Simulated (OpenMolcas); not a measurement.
# One shape, several levels: SiH2SeF (SMILES F[SiH][SeH])

Wanted: a comparison of 6 runs (UHF/def2-SVP, UPBE/3-21G, U-r2SCAN/cc-pVDZ, UPBE0/def2-SVP, ROMP2/pcseg-2, ROCCSD/pcseg-1) of SiH2SeF. 

The results are computed with OpenMolcas 26.06.

3 further runs of the same task are left out: 1 that didn't finish, 2 set aside as unsound or not needed.

### Step 1. The molecule

The species is SiH2SeF (5 atoms), meant as a doublet with charge 0. SMILES: `F[SiH][SeH]`. Geometry: relaxed at PBE0-D4/def2-TZVP. This is one conformer, not always the lowest.

Bond lengths: F1–Si2 1.603 Å, Si2–Se3 2.278 Å, Si2–H4 1.497 Å, Se3–H5 1.470 Å. Angles: F1–Si2–Se3 105.1°, F1–Si2–H4 106.6°, Se3–Si2–H4 111.9°, Si2–Se3–H5 90.4°.

### Step 2. Energy and gradient at UHF/def2-SVP (run 1)

mol.input reads:

```
* FH2SeSi Hartree-Fock
>>> EXPORT MOLCAS_PRINT=2
&gateway
baslib=$CurrDir
coord
5
angstrom
F       -0.580700      -1.422800       1.312100
Si      -0.677900      -0.218300       0.258300
Se       1.408800       0.693300       0.205500
H       -1.053400      -0.829000      -1.056400
H        0.953100       1.703200      -0.760900
basis=def2-SVP
group=NoSym
&seward
&scf
uhf
spin=2
thresholds=1e-10 1e-07 1e-07 1e-05
prorbitals=0
&alaska
```

The basis set def2-SVP is read from a file made from the Basis Set Exchange's data (not shown).

Launch:

```
$ export MOLCAS_MEM=1860
$ pymolcas mol.input > mol.log
```

The program printed:

```text
--- Start Module: gateway ---
[...]
--- Stop Module: gateway /rc=_RC_ALL_IS_WELL_ ---
[...]
      Basis functions           74
[...]
--- Start Module: scf ---
[...]
       Convergence after  20 Iterations
[...]
::    Total SCF energy                              -2788.9480294377
[...]
      Total spin, S                                     0.5033020463
[...]
      Total electronic charge=   59.000000
      Total            charge=   -0.000000
[...]
      Dipole Moment (debye):
      Origin of the operator (angstrom)=    0.6399    0.1796    0.3626
                   X= -1.0325E+00               Y=  1.4518E+00               Z= -1.3554E+00           Total=  2.2385E+00
      Quadrupole Moment (debye*angstrom):
[...]
--- Stop Module: scf /rc=_RC_ALL_IS_WELL_ ---
[...]
--- Start Module: alaska ---
[...]
 *              Molecular gradients               *
 **************************************************
  Irreducible representation: a
 ------------------------------------------------------------------------------------------
                              X                       Y                       Z
 ------------------------------------------------------------------------------------------
  F1                7.64060021337443E-04    5.07012800742146E-03   -5.81297735352493E-03
  SI2               1.91487230469889E-03    1.88406599167923E-03    8.99416627552352E-03
  SE3               1.92925286475543E-03   -6.34288165779395E-03    4.93443893342338E-03
  H4               -3.82484186004284E-04   -3.33524968401067E-03   -4.49436939176451E-03
  H5               -4.22570100467468E-03    2.72393734270260E-03   -3.62125846366812E-03
 ------------------------------------------------------------------------------------------
--- Stop Module: alaska /rc=_RC_ALL_IS_WELL_ ---
[...]
```

It took 6.6 s on 1 thread of Arm Neoverse V2, shared host; peak memory 0.42 GiB.

### Step 3. Energy and gradient at UPBE/3-21G (run 2)

struct.xyz reads:

```xyz
5

F     -0.580700    -1.422800     1.312100
Si    -0.677900    -0.218300     0.258300
Se     1.408800     0.693300     0.205500
H     -1.053400    -0.829000    -1.056400
H      0.953100     1.703200    -0.760900
```

calc.inp reads:

```
>>> EXPORT MOLCAS_PRINT=2

&GATEWAY
  BasLib
  $CurrDir
  Coord
  struct.xyz
  Basis
  3-21G
  Group
  NoSym

&SEWARD
  GridInput
  Grid=UltraFine
  End of Grid

&SCF
  UHF
  Spin
  2
  KSDFT
  PBE
  Thresholds
  1e-10 1e-07 1e-07 1e-05
  PrOrbitals
  0

&ALASKA
```

The basis set 3-21G is read from a file made from the Basis Set Exchange's data (not shown).

Launch:

```
$ export MOLCAS_MEM=1860
$ pymolcas calc.inp > calc.log
```

The program printed:

```text
--- Start Module: gateway ---
[...]
--- Stop Module: gateway /rc=_RC_ALL_IS_WELL_ ---
[...]
      Basis functions           48
[...]
--- Start Module: scf ---
[...]
       Convergence after  16 Iterations
[...]
::    Total KS-DFT energy                           -2778.0037883020
[...]
      Total spin, S                                     0.5004292974
[...]
      Total electronic charge=   59.000000
      Total            charge=   -0.000000
[...]
      Dipole Moment (debye):
      Origin of the operator (angstrom)=    0.6399    0.1796    0.3626
                   X= -6.2838E-01               Y=  9.4989E-01               Z= -1.3731E+00           Total=  1.7839E+00
      Quadrupole Moment (debye*angstrom):
[...]
--- Stop Module: scf /rc=_RC_ALL_IS_WELL_ ---
[...]
--- Start Module: alaska ---
[...]
 *              Molecular gradients               *
 **************************************************
  Irreducible representation: a
 ------------------------------------------------------------------------------------------
                              X                       Y                       Z
 ------------------------------------------------------------------------------------------
  F1               -1.11375584408435E-04    4.09531745877416E-02   -3.78205636430220E-02
  SI2               2.47838157866767E-02   -2.70650504333125E-02    2.32879879691943E-02
  SE3              -2.84787007901137E-02   -4.99334199593804E-03   -4.91130360938119E-03
  H4                2.22810895852277E-03    1.59928286131805E-03    1.04360067501936E-02
  H5                1.57815162932762E-03   -1.04940650198264E-02    9.00787253299118E-03
 ------------------------------------------------------------------------------------------
--- Stop Module: alaska /rc=_RC_ALL_IS_WELL_ ---
[...]
```

Run time: 11 s. Hardware: 1 thread of Arm Neoverse V2, shared host; peak memory 0.38 GiB.

Runs 3 to 4 aren't shown in full; the table further down has their settings and results.

### Step 4. A single-point energy at ROMP2/pcseg-2 (run 5)

coord.xyz reads:

```xyz
5

F     -0.580700    -1.422800     1.312100
Si    -0.677900    -0.218300     0.258300
Se     1.408800     0.693300     0.205500
H     -1.053400    -0.829000    -1.056400
H      0.953100     1.703200    -0.760900
```

test.input reads:

```
&GATEWAY
BasLib
$CurrDir
Coord
coord.xyz
Basis
pcseg-2
Group
NoSym
&SEWARD
&SCF
UHF
Spin
2
Thresholds
1e-10 1e-07 1e-07 1e-05
PrOrbitals
1 2
&RASSCF
FileOrb
$Project.UnaOrb
Spin
2
Nactel
1 0 0
Inactive
29
Ras2
1
OutOrbitals
Canonical
OrbListing
NoCore
&CASPT2
IPEA
0.0
Frozen
15
```

The basis set pcseg-2 is read from a file made from the Basis Set Exchange's data (not shown).

Launch:

```
$ export MOLCAS_MEM=1860
$ pymolcas test.input > test.log
```

The program printed:

```text
--- Start Module: gateway ---
[...]
--- Stop Module: gateway /rc=_RC_ALL_IS_WELL_ ---
[...]
      Basis functions          135
[...]
       Convergence after  18 Iterations
[...]
::    Total SCF energy                              -2789.4958101127
[...]
      Total spin, S                                     0.5040383200
[...]
--- Start Module: rasscf ---
[...]
      Number of active orbitals                  1
[...]
      Spin quantum number                      0.5
[...]
      Active orbitals                            1
[...]
      Number of CSFs                             1
[...]
      Number of root(s) required                 1
[...]
      Convergence after  9 iterations
[...]
      printout of CI-coefficients larger than  0.05 for root  1
      energy=   -2789.493832
      conf/sym  1     Coeff  Weight
             1  u   1.00000 1.00000
      Natural orbitals and occupation numbers for root  1
      sym 1:   1.000000
      ************************************************************************************************************************
      *                                                    Final results                                                     *
[...]
::    RASSCF root number  1 Total energy:  -2789.49383246
[...]
      Total electronic charge=   59.000000
      Total            charge=   -0.000000
[...]
      Dipole Moment (debye):
      Origin of the operator (angstrom)=    0.6399    0.1796    0.3626
                   X= -1.0126E+00               Y=  1.3749E+00               Z= -1.2820E+00           Total=  2.1352E+00
      Quadrupole Moment (debye*angstrom):
[...]
--- Stop Module: rasscf /rc=_RC_ALL_IS_WELL_ ---
[...]
--- Start Module: caspt2 ---
[...]
      E2 (Variational):          -0.5637327083
      Total energy:           -2790.0575651644
[...]
      Reference weight:           0.85573
[...]
::    CASPT2 Root  1     Total energy:  -2790.05756516
[...]
```

Run time: 58 s. Hardware: 1 thread of Arm Neoverse V2, shared host; peak memory 1 GiB.

### Step 5. A single-point energy at ROCCSD/pcseg-1 (run 6)

test.input reads:

```
* FH2SeSi CCSD

&GATEWAY
 BasLib=$CurrDir
 BasisSet
 F.pcseg-1....
 F1 -0.580700 -1.422800 1.312100 angstrom
 End of Basis
 BasisSet
 Si.pcseg-1....
 Si2 -0.677900 -0.218300 0.258300 angstrom
 End of Basis
 BasisSet
 Se.pcseg-1....
 Se3 1.408800 0.693300 0.205500 angstrom
 End of Basis
 BasisSet
 H.pcseg-1....
 H4 -1.053400 -0.829000 -1.056400 angstrom
 H5 0.953100 1.703200 -0.760900 angstrom
 End of Basis

&SEWARD

&SCF
 UHF
 Spin=2
 Thresholds=1e-10 1e-07 1e-07 1e-05
 PrOrbitals=1

&RASSCF
 FileOrb=$Project.UnaOrb
 Spin=2
 Nactel=1 0 0
 Inactive=29
 Ras2=1
 OutOrbitals=Canonical
 OrbListing=NoCore

&MOTRA
 JobIph
 Frozen=15

&CCSDT
 CCSD
 Iterations=80
 Accuracy=1e-08
 Extrapolation=5 4
```

The basis set pcseg-1 is read from a file made from the Basis Set Exchange's data (not shown).

Launch:

```
$ export MOLCAS_MEM=1860
$ pymolcas test.input > test.log
```

The program printed:

```text
--- Start Module: gateway ---
[...]
--- Stop Module: gateway /rc=_RC_ALL_IS_WELL_ ---
[...]
      Basis functions           69
[...]
       Convergence after  17 Iterations
[...]
::    Total SCF energy                              -2789.0542168782
[...]
      Total spin, S                                     0.5032575960
[...]
      Number of active orbitals                  1
[...]
      Spin quantum number                      0.5
[...]
      Active orbitals                            1
[...]
      Number of CSFs                             1
[...]
      Number of root(s) required                 1
[...]
      Convergence after  9 iterations
[...]
      printout of CI-coefficients larger than  0.05 for root  1
      energy=   -2789.052493
      conf/sym  1     Coeff  Weight
             1  u   1.00000 1.00000
      Natural orbitals and occupation numbers for root  1
      sym 1:   1.000000
      ************************************************************************************************************************
      *                                                    Final results                                                     *
[...]
::    RASSCF root number  1 Total energy:  -2789.05249279
[...]
      Total electronic charge=   59.000000
      Total            charge=   -0.000000
[...]
      Dipole Moment (debye):
      Origin of the operator (angstrom)=    0.6399    0.1796    0.3626
                   X= -1.1947E+00               Y=  1.5606E+00               Z= -1.4458E+00           Total=  2.4399E+00
      Quadrupole Moment (debye*angstrom):
[...]
--- Start Module: motra ---
[...]
--- Stop Module: motra /rc=_RC_ALL_IS_WELL_ ---
--- Start Module: ccsdt ---
[...]
      Convergence after                    18  Iterations
      Total energy (diff) :   -2789.46111180       0.00000000
[...]
--- Stop Module: ccsdt /rc=_RC_ALL_IS_WELL_ ---
[...]
```

Run time: 16 s. Hardware: 1 thread of Arm Neoverse V2, shared host; peak memory 0.41 GiB.

### Step 6. Overview of the runs

```tsv
run	level	integration grid	task	energy (Eh)	dipole moment (D)	HOMO energy (eV)	LUMO energy (eV)	wall time
1	UHF/def2-SVP	–	gradient	-2788.948029	2.24	-9.04	0.89	6.6 s
2	UPBE/3-21G	UltraFine	gradient	-2778.003788	1.78	-4.82	-3.72	11 s
3	U-r2SCAN/cc-pVDZ	UltraFine	gradient	-2792.009718	1.78	-5.34	-3.17	33 s
4	UPBE0/def2-SVP	UltraFine	gradient	-2791.151784	1.83	-6.17	-2.75	19 s
5	ROMP2/pcseg-2	–	energy	-2790.057565	–	–	–	58 s
6	ROCCSD/pcseg-1	–	energy	-2789.461112	–	–	–	16 s
```

### Step 7. Summary of results

| quantity | value |
| --- | --- |
| run 6: total energy | -2789.46111 Eh |

What this shows: Over runs 1, 2, 3, 4 the dipole moment (its size) runs from 1.78 D (U-r2SCAN/cc-pVDZ) to 2.24 D (UHF/def2-SVP). The two ends differ in method and basis. Totals of different functionals can't be ranked against each other. All runs together took 2.4 min, the longest 58 s.
